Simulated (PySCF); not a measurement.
# C₄H₁₀CrO₂: ligand-field states, spin distribution

What do calculations give for the ligand-field states, spin distribution of C₄H₁₀CrO₂?

Programs: PySCF 2.14.0, with routines of our own; each step states its level. All values are computed. Atoms count from 0.

## 1. The system as given

17 atoms, charge 0, states of the metal's open shell are computed; geometry from: model geometry, bond lengths from ionic radii.

## 2. Ligand-field states: state-averaged CASSCF

The job: settings as JSON, then the geometry in Å.

```
{"job": {"kind": "lf", "basis": {"metal": "x2c-TZVPall", "ligand": "x2c-SVPall"}, "nevpt": true}, "charge": 0, "metal": "Cr", "open_shell": "d4"}
Cr     0.000000     0.000000     0.000000
C      1.195115     1.195115     1.195115
H      0.990336     0.990336     2.256309
H      2.256308     0.990336     0.990337
H      0.990336     2.256308     0.990337
C     -1.195115    -1.195115     1.195115
H     -0.990336    -0.990336     2.256309
H     -2.256308    -0.990336     0.990337
H     -0.990336    -2.256308     0.990337
O     -1.160474     1.160474    -1.160474
C     -2.250834     1.190173    -1.720504
H     -2.509986     2.085722    -2.297855
H     -2.999784     0.383489    -1.691637
O      1.160474    -1.160474    -1.160474
C      2.250834    -1.190173    -1.720504
H      2.509986    -2.085722    -2.297855
H      2.999784    -0.383489    -1.691637
```

Level: state-averaged CASSCF of the metal d shell, SC-NEVPT2 on the averaged canonical orbitals, state-interaction spin-orbit coupling.

Command:

```
OMP_NUM_THREADS=1 python lf_run.py task.json out
```

One launch serves the whole session: the jobs run in the order shown.

The log of the run:

```text
basis functions 182, electrons 74, active (4e, 5o)
stage 1: DIIS on the effective Fock matrix, level shift 0.30
cycle   1  E = -1355.8570846162  dE = -1.356e+03  max|g| = 4.546e-01
cycle   2  E = -1356.1260305978  dE = -2.689e-01  max|g| = 3.905e-01
cycle   3  E = -1355.6591606468  dE =  4.669e-01  max|g| = 6.922e-01
cycle   4  E = -1355.9998484751  dE = -3.407e-01  max|g| = 4.917e-01
cycle   5  E = -1356.2830792384  dE = -2.832e-01  max|g| = 1.465e-01
cycle   6  E = -1356.3082310947  dE = -2.515e-02  max|g| = 6.793e-02
cycle   7  E = -1356.3118178575  dE = -3.587e-03  max|g| = 3.773e-02
cycle   8  E = -1356.3153610573  dE = -3.543e-03  max|g| = 3.326e-02
cycle   9  E = -1356.3158930356  dE = -5.320e-04  max|g| = 5.264e-02
cycle  10  E = -1356.3179076180  dE = -2.015e-03  max|g| = 3.016e-02
cycle  11  E = -1356.3184474445  dE = -5.398e-04  max|g| = 2.010e-02
cycle  12  E = -1356.3187263939  dE = -2.789e-04  max|g| = 8.598e-03
cycle  13  E = -1356.3188262588  dE = -9.986e-05  max|g| = 4.987e-03
cycle  14  E = -1356.3188736946  dE = -4.744e-05  max|g| = 3.385e-03
cycle  15  E = -1356.3188850633  dE = -1.137e-05  max|g| = 3.628e-03
cycle  16  E = -1356.3188877806  dE = -2.717e-06  max|g| = 3.890e-03
cycle  17  E = -1356.3188915416  dE = -3.761e-06  max|g| = 3.787e-03
cycle  18  E = -1356.3188928272  dE = -1.286e-06  max|g| = 3.800e-03
cycle  19  E = -1356.3188964097  dE = -3.582e-06  max|g| = 3.021e-03
cycle  20  E = -1356.3188993085  dE = -2.899e-06  max|g| = 2.174e-03
cycle  21  E = -1356.3189006531  dE = -1.345e-06  max|g| = 1.831e-03
cycle  22  E = -1356.3189012438  dE = -5.907e-07  max|g| = 1.670e-03
cycle  23  E = -1356.3189015728  dE = -3.290e-07  max|g| = 1.532e-03
cycle  24  E = -1356.3189018284  dE = -2.556e-07  max|g| = 1.394e-03
cycle  25  E = -1356.3189019812  dE = -1.527e-07  max|g| = 1.300e-03
cycle  26  E = -1356.3189022009  dE = -2.197e-07  max|g| = 1.153e-03
stage 2: quasi-Newton rotations from the point of smallest gradient
cycle  28  E = -1356.3189028118  dE = -6.109e-07  max|g| = 4.143e-04
cycle  29  E = -1356.3189030057  dE = -1.939e-07  max|g| = 1.556e-04
cycle  30  E = -1356.3189030296  dE = -2.394e-08  max|g| = 3.034e-05
cycle  31  E = -1356.3189030328  dE = -3.248e-09  max|g| = 1.631e-05
cycle  32  E = -1356.3189030334  dE = -5.282e-10  max|g| = 8.773e-06
converged average energy = -1356.3189030334

 mult deg   label        CASSCF/cm-1   NEVPT2/cm-1
   5   1   5B                  0.0           0.0
   5   1   5A               1790.2        2521.6
   5   1   5B               4775.5        5569.0
   5   1   5A               7587.1        8506.8
   5   1   5A               8933.0       11010.7
   3   1   3A              15191.2       12133.0
   3   1   3B              15987.1       13635.8
   3   1   3B              16749.3       14485.8
   1   1   1A              19852.4       15501.1
   3   1   3B              17754.4       15695.9
   3   1   3B              18712.6       17383.2
   3   1   3B              19551.6       17488.5
   3   1   3A              18804.4       17819.9
   3   1   3B              20368.3       18039.1
   3   1   3B              21339.6       18745.5
   3   1   3A              20781.4       19043.1
   1   1   1A              23217.7       19647.0
   3   1   3A              21110.8       19979.0
   3   1   3B              22878.4       20366.7
   1   1   1B              23476.9       20774.7
   3   1   3A              22501.5       21025.1
   3   1   3A              23011.1       21690.4
   1   1   1B              24869.2       22291.9
   3   1   3B              24153.5       22822.4
   3   1   3B              24563.3       22932.2
   3   1   3A              24174.1       22979.6
   3   1   3B              25171.8       23723.6
   3   1   3A              25397.8       23731.0
   3   1   3B              25948.3       24208.8
   1   1   1B              26874.1       24818.8
   1   1   1A              28153.3       24878.1
   3   1   3A              26072.0       24963.7
   3   1   3B              26288.8       25082.3
   3   1   3A              26720.5       25324.5
   1   1   1A              27481.5       25616.0
   3   1   3A              27363.8       26062.8
   1   1   1B              27936.3       26071.4
   3   1   3A              27830.4       26620.6
   1   1   1A              29297.8       26844.1
   3   1   3B              30953.4       27371.7
   3   1   3B              27805.7       28188.1
   1   1   1B              31233.7       28448.4
   1   1   1A              30732.7       28571.2
   3   1   3A              30195.0       28699.1
   3   1   3A              30657.9       29394.3
   1   1   1B              31834.1       29555.9
   3   1   3B              30731.0       29632.0
   3   1   3A              32345.4       29785.4
   1   1   1B              32505.9       30127.6
   3   1   3B              32933.4       30376.6
   1   1   1A              32298.6       30504.6
   3   1   3B              31630.4       30791.1
   1   1   1B              33645.0       31198.7
   1   1   1A              32488.4       31201.2
   1   1   1B              34698.9       31223.6
   1   1   1A              33166.2       31379.5
   3   1   3A              35011.5       31464.8
   1   1   1B              35258.4       32175.5
   1   1   1A              36421.3       33469.6
   3   1   3A              36236.5       33493.4

spin-orbit levels / cm-1
      0.00  x1  5B 1.00
      0.02  x1  5B 1.00
      8.50  x1  5B 1.00
      8.58  x1  5B 1.00
     11.40  x1  5B 1.00
   2524.18  x1  5A 1.00
   2524.61  x1  5A 1.00
   2533.33  x1  5A 1.00
   2537.66  x1  5A 1.00
   2539.53  x1  5A 1.00
   5568.05  x1  5B 1.00
   5568.45  x1  5B 1.00
   5575.16  x1  5B 1.00
   5579.00  x1  5B 1.00
   5580.36  x1  5B 1.00
   8521.49  x1  5A 1.00
   8521.67  x1  5A 1.00
   8522.47  x1  5A 1.00
   8523.48  x1  5A 1.00
   8523.59  x1  5A 1.00
  11023.57  x1  5A 1.00
  11024.21  x1  5A 1.00
  11024.39  x1  5A 1.00
  11026.45  x2  5A 1.00
  12108.70  x1  3A 0.98
  12143.96  x1  3A 0.99
  12149.68  x1  3A 1.00
  13615.09  x1  3B 0.97
  13647.58  x1  3B 1.00
  13659.53  x1  3B 0.99
```

Run time: 23 s. Hardware: 1 thread of Arm Neoverse V2, shared host; peak memory 0.43 GiB.

Key values:

| quantity | value |
| --- | --- |
| spin-orbit constant ζ | 211 cm⁻¹ |

Powder susceptibility:

| T (K) | χT (cm³ K/mol) | μ(eff) |
| --- | --- | --- |
| 2 | 2.181 | 4.18 |
| 5 | 2.546 | 4.51 |
| 10 | 2.771 | 4.71 |
| 20 | 2.866 | 4.79 |
| 30 | 2.889 | 4.81 |
| 50 | 2.905 | 4.82 |
| 75 | 2.913 | 4.83 |
| 100 | 2.918 | 4.83 |
| 150 | 2.927 | 4.84 |
| 200 | 2.935 | 4.84 |
| 250 | 2.942 | 4.85 |
| 300 | 2.949 | 4.86 |

## 3. Spin distribution: unrestricted DFT, spin states

The job, as its differences from that of step 2:

```diff
@@ -1,2 +1,2 @@
-{"job": {"kind": "lf", "basis": {"metal": "x2c-TZVPall", "ligand": "x2c-SVPall"}, "nevpt": true}, "charge": 0, "metal": "Cr", "open_shell": "d4"}
+{"job": {"kind": "spin", "xc": "M06-L"}, "charge": 0, "metal": "Cr", "open_shell": "d4"}
 Cr     0.000000     0.000000     0.000000
```

With the program's defaults for keys left out, this is: unrestricted DFT energies of the spin multiplicities at one geometry, beside CASSCF and NEVPT2 of the metal shell.

The log of the run:

```text
multiplicity 5
final grid: 134224 points
cycle   1  E = -1358.2723236851  dE =  1.079e+00  |g| = 1.211e+00  |ddm| = 2.048e+00
cycle   2  E = -1330.6706805628  dE =  2.760e+01  |g| = 7.942e+00  |ddm| = 5.984e+00
cycle   3  E = -1347.0126688088  dE = -1.634e+01  |g| = 5.464e+00  |ddm| = 4.814e+00
cycle   4  E = -1351.5109928809  dE = -4.498e+00  |g| = 4.373e+00  |ddm| = 7.701e-01
cycle   5  E = -1354.4646001587  dE = -2.954e+00  |g| = 3.476e+00  |ddm| = 1.022e+00
cycle   6  E = -1356.7618784553  dE = -2.297e+00  |g| = 2.563e+00  |ddm| = 6.083e-01
cycle   7  E = -1358.2106613076  dE = -1.449e+00  |g| = 1.698e+00  |ddm| = 6.018e-01
cycle   8  E = -1359.1330264582  dE = -9.224e-01  |g| = 7.934e-01  |ddm| = 6.722e-01
cycle   9  E = -1359.2409107790  dE = -1.079e-01  |g| = 7.285e-01  |ddm| = 5.777e-01
cycle  10  E = -1358.0898339046  dE =  1.151e+00  |g| = 1.370e+00  |ddm| = 1.960e+00
cycle  11  E = -1359.4610608955  dE = -1.371e+00  |g| = 1.999e-01  |ddm| = 1.784e+00
cycle  12  E = -1359.4733472481  dE = -1.229e-02  |g| = 1.266e-01  |ddm| = 2.733e-01
cycle  13  E = -1359.4717230138  dE =  1.624e-03  |g| = 1.152e-01  |ddm| = 4.583e-01
cycle  14  E = -1359.4727195789  dE = -9.966e-04  |g| = 1.095e-01  |ddm| = 5.394e-01
cycle  15  E = -1359.4824746621  dE = -9.755e-03  |g| = 3.476e-02  |ddm| = 2.702e-01
cycle  16  E = -1359.4825110064  dE = -3.634e-05  |g| = 3.266e-02  |ddm| = 1.730e-02
cycle  17  E = -1359.4827717092  dE = -2.607e-04  |g| = 2.235e-02  |ddm| = 2.079e-02
cycle  18  E = -1359.4830049123  dE = -2.332e-04  |g| = 6.940e-03  |ddm| = 2.217e-02
cycle  19  E = -1359.4830303838  dE = -2.547e-05  |g| = 1.994e-03  |ddm| = 1.204e-02
cycle  20  E = -1359.4830324381  dE = -2.054e-06  |g| = 4.743e-04  |ddm| = 2.292e-03
cycle  21  E = -1359.4830325315  dE = -9.339e-08  |g| = 3.008e-04  |ddm| = 9.272e-04
converged SCF energy = -1359.4830325315
multiplicity 1
final grid: 134224 points
cycle   1  E = -1356.2609803068  dE =  2.997e+00  |g| = 2.174e+00  |ddm| = 2.223e+00
cycle   2  E = -1297.7807593766  dE =  5.848e+01  |g| = 1.186e+01  |ddm| = 1.035e+01
cycle   3  E = -1332.3554767187  dE = -3.457e+01  |g| = 8.145e+00  |ddm| = 7.955e+00
cycle   4  E = -1337.0528824747  dE = -4.697e+00  |g| = 7.216e+00  |ddm| = 1.041e+00
cycle   5  E = -1341.6044058557  dE = -4.552e+00  |g| = 6.654e+00  |ddm| = 1.447e+00
cycle   6  E = -1340.3947523868  dE =  1.210e+00  |g| = 6.569e+00  |ddm| = 1.450e+00
cycle   7  E = -1340.5551344236  dE = -1.604e-01  |g| = 6.472e+00  |ddm| = 2.742e-01
cycle   8  E = -1341.1468960159  dE = -5.918e-01  |g| = 6.413e+00  |ddm| = 2.659e-01
cycle   9  E = -1340.8395223002  dE =  3.074e-01  |g| = 6.462e+00  |ddm| = 1.132e-01
cycle  10  E = -1219.8570594458  dE =  1.210e+02  |g| = 8.108e+00  |ddm| = 1.634e+01
cycle  11  E = -1303.1887056766  dE = -8.333e+01  |g| = 8.680e+00  |ddm| = 1.912e+01
cycle  12  E = -1330.0180676393  dE = -2.683e+01  |g| = 7.148e+00  |ddm| = 9.002e+00
cycle  13  E = -1311.6815154031  dE =  1.834e+01  |g| = 8.673e+00  |ddm| = 9.218e+00
cycle  14  E = -1315.8715286263  dE = -4.190e+00  |g| = 8.714e+00  |ddm| = 4.145e+00
cycle  15  E = -1297.9986406202  dE =  1.787e+01  |g| = 9.423e+00  |ddm| = 7.102e+00
cycle  16  E = -1305.6946091419  dE = -7.696e+00  |g| = 9.358e+00  |ddm| = 5.494e+00
cycle  17  E = -1294.7930531549  dE =  1.090e+01  |g| = 1.008e+01  |ddm| = 6.243e+00
cycle  18  E = -1292.5285366925  dE =  2.265e+00  |g| = 1.113e+01  |ddm| = 7.183e+00
cycle  19  E = -1166.9233801429  dE =  1.256e+02  |g| = 1.047e+01  |ddm| = 3.344e+01
cycle  20  E = -1328.6065093693  dE = -1.617e+02  |g| = 6.188e+00  |ddm| = 3.241e+01
cycle  21  E = -1338.6832903926  dE = -1.008e+01  |g| = 5.127e+00  |ddm| = 1.209e+01
cycle  22  E = -1297.1158417286  dE =  4.157e+01  |g| = 7.054e+00  |ddm| = 1.500e+01
cycle  23  E = -1355.1645063692  dE = -5.805e+01  |g| = 2.052e+00  |ddm| = 1.604e+01
cycle  24  E = -1339.9804771287  dE =  1.518e+01  |g| = 6.330e+00  |ddm| = 8.424e+00
cycle  25  E = -1342.4861948392  dE = -2.506e+00  |g| = 5.873e+00  |ddm| = 2.238e+00
cycle  26  E = -1343.7390706271  dE = -1.253e+00  |g| = 5.852e+00  |ddm| = 3.270e-01
cycle  27  E = -1344.0020602993  dE = -2.630e-01  |g| = 5.846e+00  |ddm| = 3.062e-01
cycle  28  E = -1339.6172445208  dE =  4.385e+00  |g| = 5.969e+00  |ddm| = 8.038e-01
cycle  29  E = -1334.8873384693  dE =  4.730e+00  |g| = 6.221e+00  |ddm| = 1.294e+00
cycle  30  E = -1338.4422398110  dE = -3.555e+00  |g| = 6.123e+00  |ddm| = 1.467e+00
cycle  31  E = -1332.9944509699  dE =  5.448e+00  |g| = 6.132e+00  |ddm| = 1.696e+00
cycle  32  E = -1145.4667548835  dE =  1.875e+02  |g| = 1.192e+01  |ddm| = 5.820e+01
cycle  33  E = -1351.0079205946  dE = -2.055e+02  |g| = 3.600e+00  |ddm| = 5.878e+01
cycle  34  E = -1319.0556313323  dE =  3.195e+01  |g| = 7.303e+00  |ddm| = 1.206e+01
cycle  35  E = -1340.1608076622  dE = -2.111e+01  |g| = 6.504e+00  |ddm| = 6.365e+00
cycle  36  E = -1341.4757020173  dE = -1.315e+00  |g| = 6.572e+00  |ddm| = 1.361e+00
cycle  37  E = -1341.9817462517  dE = -5.060e-01  |g| = 6.494e+00  |ddm| = 3.350e-01
cycle  38  E = -1337.3011595615  dE =  4.681e+00  |g| = 6.648e+00  |ddm| = 1.189e+00
cycle  39  E = -1338.5408707392  dE = -1.240e+00  |g| = 6.768e+00  |ddm| = 4.486e-01
cycle  40  E = -1339.2949895052  dE = -7.541e-01  |g| = 6.724e+00  |ddm| = 1.773e+00
SCF not converged, last energy = -1339.2949895052
restart with level shift 0.25
final grid: 134224 points
cycle   1  E = -1359.3642524216  dE = -1.067e-01  |g| = 2.090e-01  |ddm| = 5.605e-01
cycle   2  E = -1359.3485361885  dE =  1.572e-02  |g| = 4.067e-01  |ddm| = 4.097e-01
cycle   3  E = -1359.4068334989  dE = -5.830e-02  |g| = 1.025e-01  |ddm| = 2.181e-01
cycle   4  E = -1359.4150671506  dE = -8.234e-03  |g| = 5.919e-02  |ddm| = 1.480e-01
cycle   5  E = -1359.4173578180  dE = -2.291e-03  |g| = 2.740e-02  |ddm| = 8.935e-02
cycle   6  E = -1359.4181175191  dE = -7.597e-04  |g| = 1.784e-02  |ddm| = 4.293e-02
cycle   7  E = -1359.4184369724  dE = -3.195e-04  |g| = 5.905e-03  |ddm| = 2.849e-02
cycle   8  E = -1359.4185173087  dE = -8.034e-05  |g| = 5.216e-03  |ddm| = 1.576e-02
cycle   9  E = -1359.4185380905  dE = -2.078e-05  |g| = 7.252e-03  |ddm| = 9.061e-03
cycle  10  E = -1359.4185603191  dE = -2.223e-05  |g| = 6.212e-03  |ddm| = 5.410e-03
cycle  11  E = -1359.4185781911  dE = -1.787e-05  |g| = 4.041e-03  |ddm| = 4.091e-03
cycle  12  E = -1359.4185856291  dE = -7.438e-06  |g| = 3.371e-03  |ddm| = 2.963e-03
cycle  13  E = -1359.4185914094  dE = -5.780e-06  |g| = 2.101e-03  |ddm| = 2.397e-03
cycle  14  E = -1359.4185936545  dE = -2.245e-06  |g| = 1.794e-03  |ddm| = 1.758e-03
cycle  15  E = -1359.4185944774  dE = -8.229e-07  |g| = 1.900e-03  |ddm| = 1.382e-03
cycle  16  E = -1359.4185954747  dE = -9.973e-07  |g| = 1.642e-03  |ddm| = 1.113e-03
cycle  17  E = -1359.4185960306  dE = -5.559e-07  |g| = 1.568e-03  |ddm| = 9.500e-04
cycle  18  E = -1359.4185969413  dE = -9.107e-07  |g| = 9.557e-04  |ddm| = 9.263e-04
level shift removed, Fock matrix diagonalised once more
converged SCF energy = -1359.4185969413
```

Run time: 5.7 min. Hardware: 1 thread of Arm Neoverse V2, shared host; peak memory 0.45 GiB.

## 4. Spin distribution: unrestricted DFT, spin states

The job, as its differences from that of step 3:

```diff
@@ -1,2 +1,2 @@
-{"job": {"kind": "spin", "xc": "M06-L"}, "charge": 0, "metal": "Cr", "open_shell": "d4"}
+{"job": {"kind": "spin", "xc": "B3LYP"}, "charge": 0, "metal": "Cr", "open_shell": "d4"}
 Cr     0.000000     0.000000     0.000000
```

With the program's defaults for keys left out, this is: unrestricted DFT energies of the spin multiplicities at one geometry, beside CASSCF and NEVPT2 of the metal shell.

The log of the run:

```text
multiplicity 5
final grid: 134224 points
cycle   1  E = -1359.5128533040  dE = -2.459e-02  |g| = 4.096e-01  |ddm| = 1.127e+00
cycle   2  E = -1358.6853822874  dE =  8.275e-01  |g| = 1.602e+00  |ddm| = 1.386e+00
cycle   3  E = -1359.5632480769  dE = -8.779e-01  |g| = 2.178e-01  |ddm| = 9.387e-01
cycle   4  E = -1359.5908898155  dE = -2.764e-02  |g| = 7.030e-02  |ddm| = 3.331e-01
cycle   5  E = -1359.5932607571  dE = -2.371e-03  |g| = 3.693e-02  |ddm| = 7.654e-02
cycle   6  E = -1359.5940641600  dE = -8.034e-04  |g| = 1.953e-02  |ddm| = 4.809e-02
cycle   7  E = -1359.5944338500  dE = -3.697e-04  |g| = 1.060e-02  |ddm| = 4.759e-02
cycle   8  E = -1359.5945946492  dE = -1.608e-04  |g| = 2.918e-03  |ddm| = 4.375e-02
cycle   9  E = -1359.5946145049  dE = -1.986e-05  |g| = 1.196e-03  |ddm| = 1.582e-02
cycle  10  E = -1359.5946189118  dE = -4.407e-06  |g| = 4.767e-04  |ddm| = 7.209e-03
cycle  11  E = -1359.5946198574  dE = -9.456e-07  |g| = 3.155e-04  |ddm| = 3.330e-03
converged SCF energy = -1359.5946198574
multiplicity 1
final grid: 134224 points
cycle   1  E = -1357.3556274923  dE =  2.059e+00  |g| = 2.025e+00  |ddm| = 2.007e+00
cycle   2  E = -1320.9497936446  dE =  3.641e+01  |g| = 1.002e+01  |ddm| = 5.814e+00
cycle   3  E = -1340.3706713212  dE = -1.942e+01  |g| = 7.014e+00  |ddm| = 3.667e+00
cycle   4  E = -1345.2506370778  dE = -4.880e+00  |g| = 6.096e+00  |ddm| = 1.142e+00
cycle   5  E = -1347.2410674790  dE = -1.990e+00  |g| = 5.765e+00  |ddm| = 6.071e-01
cycle   6  E = -1346.5277960252  dE =  7.133e-01  |g| = 5.830e+00  |ddm| = 6.367e-01
cycle   7  E = -1348.0112801135  dE = -1.483e+00  |g| = 5.690e+00  |ddm| = 4.309e-01
cycle   8  E = -1348.2023103116  dE = -1.910e-01  |g| = 5.681e+00  |ddm| = 8.915e-02
cycle   9  E = -1349.2370517485  dE = -1.035e+00  |g| = 5.459e+00  |ddm| = 2.095e-01
cycle  10  E = -1270.0261952405  dE =  7.921e+01  |g| = 8.233e+00  |ddm| = 1.978e+01
cycle  11  E = -1355.4448872169  dE = -8.542e+01  |g| = 3.412e+00  |ddm| = 1.972e+01
cycle  12  E = -1357.9801438110  dE = -2.535e+00  |g| = 2.129e+00  |ddm| = 1.758e+00
cycle  13  E = -1355.8155842626  dE =  2.165e+00  |g| = 2.429e+00  |ddm| = 2.613e+00
cycle  14  E = -1358.5820544497  dE = -2.766e+00  |g| = 1.705e+00  |ddm| = 2.449e+00
cycle  15  E = -1357.8842415049  dE =  6.978e-01  |g| = 2.330e+00  |ddm| = 3.596e-01
cycle  16  E = -1358.8815666280  dE = -9.973e-01  |g| = 1.424e+00  |ddm| = 4.666e-01
cycle  17  E = -1359.2972897119  dE = -4.157e-01  |g| = 7.971e-01  |ddm| = 3.663e-01
cycle  18  E = -1359.4903765047  dE = -1.931e-01  |g| = 3.658e-01  |ddm| = 3.412e-01
cycle  19  E = -1359.5366685048  dE = -4.629e-02  |g| = 6.709e-02  |ddm| = 2.442e-01
cycle  20  E = -1359.5380350527  dE = -1.367e-03  |g| = 4.404e-02  |ddm| = 8.915e-02
cycle  21  E = -1359.5387167296  dE = -6.817e-04  |g| = 2.090e-02  |ddm| = 4.160e-02
cycle  22  E = -1359.5389112613  dE = -1.945e-04  |g| = 4.015e-03  |ddm| = 1.687e-02
cycle  23  E = -1359.5389460066  dE = -3.475e-05  |g| = 1.866e-03  |ddm| = 1.123e-02
cycle  24  E = -1359.5389641835  dE = -1.818e-05  |g| = 1.616e-03  |ddm| = 7.495e-03
cycle  25  E = -1359.5390103163  dE = -4.613e-05  |g| = 2.500e-03  |ddm| = 2.803e-02
cycle  26  E = -1359.5390213897  dE = -1.107e-05  |g| = 9.244e-04  |ddm| = 9.416e-03
cycle  27  E = -1359.5390274008  dE = -6.011e-06  |g| = 1.089e-03  |ddm| = 1.193e-02
cycle  28  E = -1359.5390290235  dE = -1.623e-06  |g| = 5.811e-04  |ddm| = 5.873e-03
cycle  29  E = -1359.5390292577  dE = -2.342e-07  |g| = 1.484e-04  |ddm| = 1.533e-03
converged SCF energy = -1359.5390292577
```

It took 99 s on 1 thread of Arm Neoverse V2, shared host; peak memory 0.71 GiB.

(Part 1 of 2 ends here.)
